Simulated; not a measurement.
# CoSi2: relaxing cell and atoms, part 4 of 4

The task, for CoSi2: 4 runs in a chain (relaxing cell and atoms).

DFT PBE, scalar-relativistic, plane waves, PAW. The steps go on from the part before.

## 5. Relaxing cell and atoms

It takes the final geometry of step 2: the cell is strained.

The input, input.yaml:

```yaml
crystal:
  lattice:
    - [3.84760993, 0.0, 0.0]
    - [-1.923804965, 3.3321279432, 0.0]
    - [0.0, 0.0, 9.1668561572]
  atoms:
    - { symbol: Si, position: [0.6666666667, 0.3333333333, 0.0834928984] }
    - { symbol: Co, position: [0.0, 0.0, 0.1666666667] }
    - { symbol: Si, position: [0.3333333333, 0.6666666667, 0.2498404349] }
    - { symbol: Si, position: [0.0, 0.0, 0.4168262317] }
    - { symbol: Co, position: [0.3333333333, 0.6666666667, 0.5] }
    - { symbol: Si, position: [0.6666666667, 0.3333333333, 0.5831737683] }
    - { symbol: Si, position: [0.3333333333, 0.6666666667, 0.7501595651] }
    - { symbol: Co, position: [0.6666666667, 0.3333333333, 0.8333333333] }
    - { symbol: Si, position: [0.0, 0.0, 0.9165071016] }
scf:
  occupations: { method: methfessel_paxton, width: 0.1 }
output:
  forces: true
  stress: true
  eigenvalues: true
  write_density: true
  write_potential: true
  elf: true
  volumetric_format: npy
kpoints:
  mp_grid: { grid: [18, 18, 6] }
hamiltonian:
  xc: pbe
relax:
  f_tol: 0.005
  adjacent_minimum: "off"
  cell: { stress_tol: 0.03, fix: [a, b, alpha, beta, gamma] }
```

Launch:

```bash
$ dft run input.yaml --threads 4 --pin off --max-ram 10240MiB --backend cpu --events-out ev --progress --plain --runs-dir out
```

The program printed:

```text
Warning: RAYON_NUM_THREADS=4 ignored (pool sized by the plan → 4); use --threads N
Engine: dft, x86_64-unknown-linux-gnu
Pseudopotentials: kind: paw
Pseudopotential: Si, paw, valence charge 4, recommended cutoff 420 eV (normal), Si.paw
Pseudopotential: Co, paw, valence charge 17, recommended cutoff 420 eV (normal), Co.paw
Functional definition: PBE
  parameter kappa = 0.804
  parameter beta = 0.06672455060314922
  exchange = pbe_x(kappa = kappa, mu = beta*pi^2/3)
  correlation = pbe_c(beta = beta)
Crystal: 9 atoms, lattice volume = 117.526 Å³
Basis set: ecut = 420 eV, 2275 PW (Γ), exchange–correlation on 54×54×128 points (8 copies of the dense FFT grid, shifted against one another)
Bands: 47, of which v1, the nominal top of the filled ones, is band 38 counted from 1 (37 counted from 0)
Symmetry: 36 space group operations
Space group: R-3m (ITA 166), of the structure as read, at distance tolerance 4.9e-5 Å
k-points: 202 of 1944
Non-local potential: Si, projectors of the file, l = 0: 2, l = 1: 2, l = 2: 2
Non-local potential: Co, projectors of the file, l = 0: 3, l = 1: 2, l = 2: 3, l = 3: 1
PAW form: soft (Blöchl's): semilocal exchange-correlation on the pseudo side does not see the compensation charge
PAW one-centre angular grid: Si, 110 points (default); XC on 64 Gauss nodes
PAW one-centre angular grid: Co, 590 points (default); XC on 64 Gauss nodes
Initial density: superposition of atomic densities (neutral atoms: chi_scale 0, normalization atom), corrected by the library's trained network
Initial wavefunctions: pseudopotential atomic-orbital guess
Functional: x = pbe(κ = 0.804, μ = 0.2195149727645171), c = pbe(β = 0.06672455060314922)
SCF iter   1: F=—  HF=-19197.451556 eV  |F-HF|=—  |Δ(HF+E_count)|=         —  Δρ=4.48e-3  dr2=2.36e-2  ethr=1.77e-3  ⟨swp⟩=7.6  Hψ=40062  notcnv=0  defer=39
preconditioner: auto → Kerker (q_TF=auto, 2.532 Å⁻¹)  [metal: Δε(μ)=0.008 eV  Ē_g=7.023 eV  σ=0.100 eV  W_gap=0.07  n_scr=36 (ndim 8)  ℏωp=24.5 eV  f_vac=0.003  D(μ)=3.27/eV (n_scr^D=24)]
SCF iter   2: F=—  HF=-19197.451802 eV  |F-HF|=—  |Δ(HF+E_count)|=   2.47e-4  S|Δr|=    0.00e0  Δρ=3.49e-3  dr2=1.60e-2  ethr=3.14e-5  ⟨swp⟩=2.0  Hψ=14138  notcnv=0  defer=53
SCF iter   3: F=—  HF=-19197.452930 eV  |F-HF|=—  |Δ(HF+E_count)|=   1.13e-3  S|Δr|=    0.00e0  Δρ=4.78e-3  dr2=1.71e-2  ethr=2.13e-5  ⟨swp⟩=2.0  Hψ=12862  notcnv=0  defer=53
SCF iter   4: F=—  HF=-19197.451669 eV  |F-HF|=—  |Δ(HF+E_count)|=   1.26e-3  S|Δr|=    0.00e0  Δρ=2.27e-3  dr2=3.93e-3  ethr=2.13e-5  ⟨swp⟩=1.0  Hψ=8876  notcnv=0  defer=53
SCF iter   5: F=—  HF=-19197.451448 eV  |F-HF|=—  |Δ(HF+E_count)|=   2.20e-4  S|Δr|=    0.00e0  Δρ=6.68e-4  dr2=3.78e-4  ethr=5.23e-6  ⟨swp⟩=1.1  Hψ=9044  notcnv=0  defer=53
SCF iter   6: F=—  HF=-19197.451442 eV  |F-HF|=—  |Δ(HF+E_count)|=   6.15e-6  S|Δr|=    0.00e0  Δρ=5.30e-5  dr2=4.29e-6  ethr=5.04e-7  ⟨swp⟩=2.0  Hψ=11339  notcnv=0  defer=53
SCF iter   7: F=—  HF=-19197.451398 eV  |F-HF|=—  |Δ(HF+E_count)|=   4.43e-5  S|Δr|=    0.00e0  Δρ=2.06e-5  dr2=4.65e-7  ethr=5.72e-9  ⟨swp⟩=2.0  Hψ=14091  notcnv=0  defer=53
SCF iter   8: F=-19197.451398 eV  HF=-19197.451398 eV  |F-HF|=6.57e-8  |Δ(HF+E_count)|=   1.06e-7  S|Δr|=    0.00e0  Δρ=9.70e-6  dr2=7.35e-8  ethr=1.33e-10  ⟨swp⟩=14.2  Hψ=65604  notcnv=0
SCF 1 converged in 8 iterations: F = -19197.451398 eV  dr2 = 7.35e-8
relax step   1: F+E_penalty+E_count = -19197.45139782 eV  Δ(F+E_penalty+E_count) = +0.000e0 eV  max|allowed force component| = 2.744e-1 eV/Å  Δτ_max = 0.0000 Å  P = -2.893 GPa  Ω = 117.526 Å³  fix = [a, b, alpha, beta, gamma]  reactions: a -5.597, b -5.597 GPa  (8 SCF iters, dr2 threshold 1.00e-7 eV, accepted)
Crystal: 9 atoms, lattice volume = 117.660 Å³
Basis set: ecut = 420 eV, 2287 PW (Γ), exchange–correlation on 54×54×128 points (8 copies of the dense FFT grid, shifted against one another)
Initial density: handed on by an earlier stage of this run
Initial wavefunctions: those handed on with the density
iter 1 solved again at ethr=1.07e-6 eV; its pass at ethr=3.10e-3 eV (dr2=8.03e-4 eV) is discarded
SCF iter   1: F=—  HF=-19197.464112 eV  |F-HF|=—  |Δ(HF+E_count)|=         —  Δρ=7.69e-4  dr2=9.29e-4  ethr=1.07e-6  ⟨swp⟩=3.2  Hψ=43819  notcnv=0
preconditioner: auto → Kerker (q_TF=auto, 2.531 Å⁻¹)  [metal: Δε(μ)=0.002 eV  Ē_g=7.023 eV  σ=0.100 eV  W_gap=0.02  n_scr=36 (ndim 8)  ℏωp=24.4 eV  f_vac=0.000  D(μ)=3.25/eV (n_scr^D=24)]
SCF iter   2: F=—  HF=-19197.463920 eV  |F-HF|=—  |Δ(HF+E_count)|=   1.92e-4  S|Δr|=    0.00e0  Δρ=4.73e-4  dr2=3.58e-4  ethr=1.07e-6  ⟨swp⟩=1.0  Hψ=9494  notcnv=0
SCF iter   3: F=—  HF=-19197.463761 eV  |F-HF|=—  |Δ(HF+E_count)|=   1.59e-4  S|Δr|=    0.00e0  Δρ=4.35e-5  dr2=1.93e-6  ethr=4.78e-7  ⟨swp⟩=2.1  Hψ=14388  notcnv=0
SCF iter   4: F=-19197.463761 eV  HF=-19197.463761 eV  |F-HF|=2.29e-7  |Δ(HF+E_count)|=   5.84e-8  S|Δr|=    0.00e0  Δρ=2.70e-5  dr2=5.23e-7  ethr=1.20e-9  ⟨swp⟩=11.6  Hψ=72849  notcnv=0
SCF 2 converged in 4 iterations: F = -19197.463761 eV  dr2 = 5.23e-7
  Residual-converged pass: ⟨swp⟩=1.0  Hψ=10314  notcnv=0  max |occ|·‖R‖ = 7.1e-9 eV (tolerance 1.0e-8 eV)  dr2=5.23e-7  dr2_onsite=1.07e-7  max |Δocc| = 3.5e-10
relax step   2: F+E_penalty+E_count = -19197.46376123 eV  Δ(F+E_penalty+E_count) = -1.236e-2 eV  max|allowed force component| = 1.738e-1 eV/Å  Δτ_max = 0.0080 Å  P = -3.145 GPa  Ω = 117.660 Å³  energy of the carried Pulay correction = -5.774e-5 eV  fix = [a, b, alpha, beta, gamma]  reactions: a -5.385, b -5.385 GPa  (4 SCF iters, dr2 threshold 9.00e-7 eV, accepted)
Crystal: 9 atoms, lattice volume = 117.566 Å³
iter 1 solved again at ethr=3.32e-6 eV; its pass at ethr=3.10e-3 eV (dr2=2.49e-3 eV) is discarded
SCF iter   1: F=—  HF=-19197.472959 eV  |F-HF|=—  |Δ(HF+E_count)|=         —  Δρ=1.46e-3  dr2=2.77e-3  ethr=3.32e-6  ⟨swp⟩=2.4  Hψ=40983  notcnv=0
preconditioner: auto → Kerker (q_TF=auto, 2.531 Å⁻¹)  [metal: Δε(μ)=0.018 eV  Ē_g=7.031 eV  σ=0.100 eV  W_gap=0.15  n_scr=36 (ndim 8)  ℏωp=24.5 eV  f_vac=0.000  D(μ)=3.26/eV (n_scr^D=24)]
SCF iter   2: F=—  HF=-19197.472444 eV  |F-HF|=—  |Δ(HF+E_count)|=   5.15e-4  S|Δr|=    0.00e0  Δρ=8.84e-4  dr2=1.05e-3  ethr=3.32e-6  ⟨swp⟩=1.0  Hψ=9494  notcnv=0
SCF iter   3: F=—  HF=-19197.472133 eV  |F-HF|=—  |Δ(HF+E_count)|=   3.12e-4  S|Δr|=    0.00e0  Δρ=8.54e-5  dr2=6.92e-6  ethr=1.41e-6  ⟨swp⟩=2.0  Hψ=14145  notcnv=0
SCF iter   4: F=—  HF=-19197.472088 eV  |F-HF|=—  |Δ(HF+E_count)|=   4.43e-5  S|Δr|=    0.00e0  Δρ=2.54e-5  dr2=4.42e-7  ethr=1.20e-9  ⟨swp⟩=12.4  Hψ=80545  notcnv=0
SCF iter   5: F=-19197.472088 eV  HF=-19197.472088 eV  |F-HF|=4.22e-8  |Δ(HF+E_count)|=   4.08e-8  S|Δr|=    0.00e0  Δρ=1.02e-5  dr2=7.00e-8  ethr=5.90e-10  ⟨swp⟩=6.3  Hψ=61350  notcnv=0
SCF 3 converged in 5 iterations: F = -19197.472088 eV  dr2 = 7.00e-8
relax step   3: F+E_penalty+E_count = -19197.47208844 eV  Δ(F+E_penalty+E_count) = -8.327e-3 eV  max|allowed force component| = 8.250e-3 eV/Å  Δτ_max = 0.0175 Å  P = -3.057 GPa  Ω = 117.566 Å³  energy of the carried Pulay correction = -1.747e-5 eV  fix = [a, b, alpha, beta, gamma]  reactions: a -4.667, b -4.667 GPa  (5 SCF iters, dr2 threshold 9.00e-7 eV, accepted)
[... 9 lines left out ...]
relax step   4: F+E_penalty+E_count = -19197.47211697 eV  Δ(F+E_penalty+E_count) = -2.853e-5 eV  max|allowed force component| = 1.222e-4 eV/Å  Δτ_max = 0.0016 Å  P = -3.212 GPa  Ω = 117.675 Å³  energy of the carried Pulay correction = -6.398e-5 eV  fix = [a, b, alpha, beta, gamma]  reactions: a -4.790, b -4.790 GPa  (5 SCF iters, dr2 threshold 6.53e-8 eV, accepted)
[... 8 lines left out ...]
relax step   5: F+E_penalty+E_count = -19197.47213021 eV  Δ(F+E_penalty+E_count) = -1.325e-5 eV  max|allowed force component| = 2.936e-5 eV/Å  Δτ_max = 0.0002 Å  P = -3.181 GPa  Ω = 117.653 Å³  energy of the carried Pulay correction = -5.459e-5 eV  fix = [a, b, alpha, beta, gamma]  reactions: a -4.771, b -4.771 GPa  (4 SCF iters, dr2 threshold 7.62e-9 eV, accepted)
Initial wavefunctions: pseudopotential atomic-orbital guess (no wavefunctions were taken with the density)
iter 1 solved again at ethr=4.55e-6 eV; its pass at ethr=3.10e-3 eV (dr2=3.42e-3 eV) is discarded
SCF iter   1: F=—  HF=-19197.472095 eV  |F-HF|=—  |Δ(HF+E_count)|=         —  Δρ=1.35e-4  dr2=4.40e-7  ethr=4.55e-6  ⟨swp⟩=2.9  Hψ=59294  notcnv=0
eigensolver tolerance schedule: the retry pair's looser diagonalisation over-reported the residual by 7759.77 of it (diagonalisation noise at an unbounded share of the residual, at the tolerance the schedule requests for it); recorded, not acted on — ethr = c·dr2/N_el stays at c = 1.0e-1
SCF iter   2: F=—  HF=-19197.472150 eV  |F-HF|=—  |Δ(HF+E_count)|=   5.53e-5  S|Δr|=    0.00e0  Δρ=6.84e-5  dr2=1.20e-7  ethr=5.87e-10  ⟨swp⟩=2.9  Hψ=19759  notcnv=0
SCF iter   3: F=—  HF=-19197.472183 eV  |F-HF|=—  |Δ(HF+E_count)|=   3.30e-5  S|Δr|=    0.00e0  Δρ=2.31e-6  dr2=2.66e-9  ethr=1.60e-10  ⟨swp⟩=1.0  Hψ=9494  notcnv=0
SCF iter   4: F=—  HF=-19197.472183 eV  |F-HF|=—  |Δ(HF+E_count)|=   1.41e-9  S|Δr|=    0.00e0  Δρ=5.77e-7  dr2=1.44e-10  ethr=3.54e-12  ⟨swp⟩=2.3  Hψ=13225  notcnv=0
SCF iter   5: F=—  HF=-19197.472183 eV  |F-HF|=—  |Δ(HF+E_count)|=    0.00e0  S|Δr|=    0.00e0  Δρ=2.63e-7  dr2=5.08e-11  ethr=1.00e-12  ⟨swp⟩=7.7  Hψ=43588  notcnv=0
SCF iter   6: F=-19197.472183 eV  HF=-19197.472183 eV  |F-HF|=3.64e-12  |Δ(HF+E_count)|=  2.91e-11  S|Δr|=    0.00e0  Δρ=4.85e-8  dr2=1.91e-12  ethr=1.00e-12  ⟨swp⟩=5.1  Hψ=38144  notcnv=0
SCF 6 converged in 6 iterations: F = -19197.472183 eV  dr2 = 1.91e-12
relax step   6: F+E_penalty+E_count = -19197.47218336 eV  Δ(F+E_penalty+E_count) = -5.314e-5 eV  max|allowed force component| = 2.520e-5 eV/Å  Δτ_max = 0.0000 Å  P = -3.180 GPa  Ω = 117.653 Å³  fix = [a, b, alpha, beta, gamma]  reactions: a -4.771, b -4.771 GPa  stress off target by 1.77e-3 GPa on what of the cell is left free  SCF on the basis re-selected at this cell (its energy is not comparable with the rows above)  (6 SCF iters)
basis re-selected at this cell: Δ(F+E_penalty+E_count) = -5.314e-5 eV, ΔP = +0.001 GPa vs the last step (what re-selecting the basis moved, of the pressure what is left beyond the Pulay correction that the steps carried, after the strain that the cell walked since its last selection, with what the two solves' SCF thresholds leave and, on support functions, any second-order correction that the steps lacked; it is no measure of the basis error at this ecutwfc). This SCF's stress stands 1.77e-3 GPa from its target on what of the cell is left free (relax.cell.stress_tol is 3.00e-2 GPa) and its largest allowed force component is 2.52e-5 eV/Å (relax.f_tol is 5.00e-3 eV/Å): within both
SCF converged after 6 iterations
Stability not checked: this state was not tested for a lower state beside it, because cold or Methfessel-Paxton smearing, or corrected tetrahedra, fill the levels in a way that the test cannot read (fill_not_monotonic; see scf.lower_state_search)
Free energy (F): -19197.472183 eV
Harris-Foulkes:  -19197.472183 eV  (|F-HF|=3.64e-12)
Internal energy: -19197.472141 eV  (E = F + TS)
E sigma→0 (E₀):  -19197.472173 eV
Entropy (-TS):   -0.000042 eV (-0.005 meV/atom)
Fermi energy:    12.550176 eV
--- Per-component energies (eV) ---
  E_band       = -873.149588
  E_kinetic    = 1637.357956
  E_local      = -12358.780989  (includes V_loc(G=0)·N_el)
  E_nonlocal   = 1503.148537
  E_hartree    = 5372.502108
  E_xc         = -820.339621
  E_vxc        = -913.151906  (∫ρ·V_xc dr)
  E_paw        = -7623.616692  (= ΣΔE_a)
  E_vpaw       = -1486.727735  (= ΣTr[D̂ρ^β])
  E_aug_tail   = 0.000311  (compensation charges beyond the density's cutoff)
  E_ewald      = -6907.743752
  E_smearing   = -0.000042  (= −TS)
  E_closure    = -0.000000  (closes the sum)
  Σ components = -19197.472183   (vs F -19197.472183, Δ=0.00e0)
--- Forces (eV/Å), atoms counted from 1 ---
  atom   1  Si     0.00000000    -0.00000000     0.00002520
  atom   2  Co    -0.00000000     0.00000000     0.00000000
  atom   3  Si    -0.00000000     0.00000000    -0.00002520
  atom   4  Si     0.00000000    -0.00000000     0.00002520
  atom   5  Co     0.00000000     0.00000000     0.00000000
  atom   6  Si     0.00000000     0.00000000    -0.00002520
  atom   7  Si    -0.00000000    -0.00000000     0.00002520
  atom   8  Co    -0.00000000    -0.00000000     0.00000000
  atom   9  Si     0.00000000     0.00000000    -0.00002520
  max |Σ_I F_I| component: 5.55e-17 eV/Å
--- Stress (GPa, compression-positive) ---
       -4.770795      -0.000000       0.000000
       -0.000000      -4.770795       0.000000
        0.000000       0.000000       0.001772
  P = ⅓ Tr σ = -3.1799 GPa (-31.799 kbar)
--- Band table (eV; the first three rows and the last of 202) ---
  k-point 0: bands = ["-82.1698", "-82.1698", "-82.1698", "-45.4864", "-45.4864", "-45.4864", "-45.4864", "-45.4861", "-45.4861", "-45.4753", "-45.4753", "-45.4735", "-0.4294", "1.2372", "1.2372", "5.6164", "5.6164", "8.5123", "8.5123", "8.6605", "8.8922", "8.8922", "8.8922", "8.8922", "10.6349", "10.6349", "10.6349", "10.6349", "10.7175", "10.7175", "11.0304", "11.0304", "12.9436", "12.9436", "12.9436", "12.9436", "13.0691", "14.7962", "14.7962", "15.7850", "15.7850", "15.8226", "15.8226", "15.9541", "15.9541", "15.9541", "15.9541"]
  k-point 1: bands = ["-82.1698", "-82.1698", "-82.1698", "-45.4865", "-45.4865", "-45.4863", "-45.4863", "-45.4861", "-45.4861", "-45.4756", "-45.4749", "-45.4735", "-0.3817", "0.7403", "1.8052", "4.8386", "6.3757", "8.5284", "8.5284", "8.5387", "8.8199", "8.8199", "8.9409", "8.9409", "10.5725", "10.5725", "10.6786", "10.7019", "10.7019", "10.7642", "10.7642", "11.5370", "12.5023", "12.5023", "13.1625", "13.4216", "13.4216", "14.6242", "14.8530", "15.1558", "15.3205", "15.3205", "15.8347", "15.8347", "16.1354", "16.1354", "16.2950"]
  k-point 2: bands = ["-82.1699", "-82.1698", "-82.1698", "-45.4865", "-45.4865", "-45.4863", "-45.4863", "-45.4861", "-45.4861", "-45.4758", "-45.4745", "-45.4737", "-0.2389", "0.3251", "2.4148", "4.0935", "7.0806", "8.2006", "8.5751", "8.5751", "8.7329", "8.7329", "8.9662", "8.9662", "10.4729", "10.5713", "10.5713", "10.6606", "10.6606", "10.9291", "10.9291", "12.1467", "12.1467", "12.1969", "13.3441", "13.9082", "13.9082", "14.2225", "14.3358", "14.8514", "14.8532", "14.8532", "15.7675", "15.7675", "16.3806", "16.3806", "16.5913"]
  k-point 201: bands = ["-82.1698", "-82.1698", "-82.1698", "-45.4875", "-45.4875", "-45.4875", "-45.4872", "-45.4872", "-45.4872", "-45.4745", "-45.4745", "-45.4745", "3.8135", "3.8135", "3.8135", "4.0416", "4.0416", "4.0416", "7.4918", "7.4918", "7.4918", "7.5527", "7.5527", "7.5527", "9.8578", "9.8578", "9.8578", "10.4726", "10.4726", "10.4726", "10.8685", "10.8685", "10.8685", "11.3483", "11.3483", "11.3483", "11.9799", "11.9799", "11.9799", "15.7069", "15.7069", "15.7069", "16.1541", "16.1541", "16.1541", "19.1588", "19.1588"]
--- Relaxed structure (5 steps of the walk, 5 accepted, 1 SCFs on fresh bases) ---
  F+E_penalty+E_count = -19197.47218336 eV   max|allowed force component| = 2.520e-5 eV/Å   (the final SCF, on the basis selected at the relaxed cell)
  cell:  # Å, volume = 117.6530 Å³
    - [3.847609929980794, 6.589256141123697e-98, 2.0435761828697023e-82]
    - [-1.923804964990397, 3.332127943216633, 3.6432921805721976e-82]
    - [4.8687806860764376e-82, 1.2833876893093784e-81, 9.176776184282367]
  atoms:
    - { symbol: Si, position: [0.6666666666666665, 0.33333333333333326, 0.08612268754218787] }
    - { symbol: Co, position: [1.9120246890649803e-35, 5.217947164631275e-36, 0.16666666666666666] }
    - { symbol: Si, position: [0.33333333333333326, 0.6666666666666665, 0.24721064579114543] }
    - { symbol: Si, position: [9.370800572335573e-19, 2.6773715920958727e-19, 0.4194560208755212] }
    - { symbol: Co, position: [0.33333333333333326, 0.6666666666666665, 0.49999999999999994] }
    - { symbol: Si, position: [0.6666666666666665, 0.33333333333333326, 0.5805439791244787] }
    - { symbol: Si, position: [0.33333333333333326, 0.6666666666666665, 0.7527893542088544] }
    - { symbol: Co, position: [0.6666666666666665, 0.33333333333333326, 0.8333333333333333] }
    - { symbol: Si, position: [-9.370800572335571e-19, -2.6773715920958723e-19, 0.9138773124578121] }
```

Wall time 80 s (4 threads of Intel Xeon 6975P-C (Granite Rapids), shared host); peak memory 1.1 GiB.

The steps of the relaxation:

```csv
step,E - E(step 1) (eV/cell),largest force component (eV/Å),pressure (GPa),volume (Å³)
1,0.0000,0.2744,-2.89,117.53
2,-0.0124,0.1738,-3.15,117.66
3,-0.0207,0.0083,-3.06,117.57
4,-0.0207,0.0001,-3.21,117.67
5,-0.0207,0.0000,-3.18,117.65
6,-0.0208,0.0000,-3.18,117.65
```

Step 1 is the start. Step 6 repeats the geometry before it on a plane-wave basis chosen anew for that cell, so its energy need not be comparable with the rows above.

|  | before | after | change |
| --- | --- | --- | --- |
| a (Å) | 3.848 | 3.848 | 0.0 % |
| b (Å) | 3.848 | 3.848 | 0.0 % |
| c (Å) | 9.167 | 9.177 | +0.1 % |
| volume (Å³/atom) | 13.06 | 13.07 | +0.1 % |
| shortest distance (Å) | 2.293 | 2.320 | +1.2 % |
| space group (0.01 Å) | R-3m | R-3m | same |

The run keeps the 36 symmetry operations of the start, so it could not have lowered the symmetry.

Density in a lattice plane of the grid's cell (edges 3.85 and 9.18 Å, at 0.000 of the third edge), which holds Co and Si.

Ten even steps from ' ' (0.03 e/Å³) to '@' (45.08 e/Å³):
```
                    
                    
                    
                    
                    
                    
                    
                    
                    
                    
                    
                    
                    
                    
                    
++..              ..
@@::              ::
                    
                    
                    
```
Columns run along the first of these edges and rows up along the second, over one cell in 10 and 20 even steps from the bottom left corner. Atoms in the plane (fractional): Co at (0.00, 0.17), Si at (0.00, 0.42), Si at (1.00, 0.91).

ELF in the same plane.

Ten even steps from '0' (0.02) to '9' (0.97):
```
2255323552
4266323662
2475323574
3455444554
1124665421
0013565310
0003565300
0024565420
3344555443
3565333565
2376323673
3255323552
6664323466
6554333455
2124545421
9613666316
9713666317
4214555412
3344434443
7764323467
```
Columns run along the first of these edges and rows up along the second, over one cell in 10 and 20 even steps from the bottom left corner. Atoms in the plane (fractional): Co at (0.00, 0.17), Si at (0.00, 0.42), Si at (1.00, 0.91).

Both are smooth fields of the valence electrons: close to the nuclei they are not physical.

Outside the cores ELF peaks at 0.77 on the Si–Co line, 0.9 Å from Si; 0.70 on the Si–Si line, 1.0 Å from Si.

## 6. Summary of results

What follows sums up all 4 parts.

```
step  volume (Å³/atom)  pressure (GPa)  energy above the lowest (meV/atom)  gap on the mesh (eV)  time
   2             12.83             0.0                                 0.0                  0.00  50 s
   3             12.91            -1.1                                 0.6                  0.00  54 s
   4             12.99            -2.1                                 2.6                  0.00  68 s
   5             13.07            -3.2                                 5.8                  0.00  80 s
```

```
                           quantity                                                                      value
relaxed cell, step 2 (conventional)  a = 5.360 Å, b = 5.360 Å, c = 5.360 Å, α = 90.00°, β = 90.00°, γ = 90.00°
```

The final runs have no spin polarisation, so no magnetic state was tried and one may lie lower.
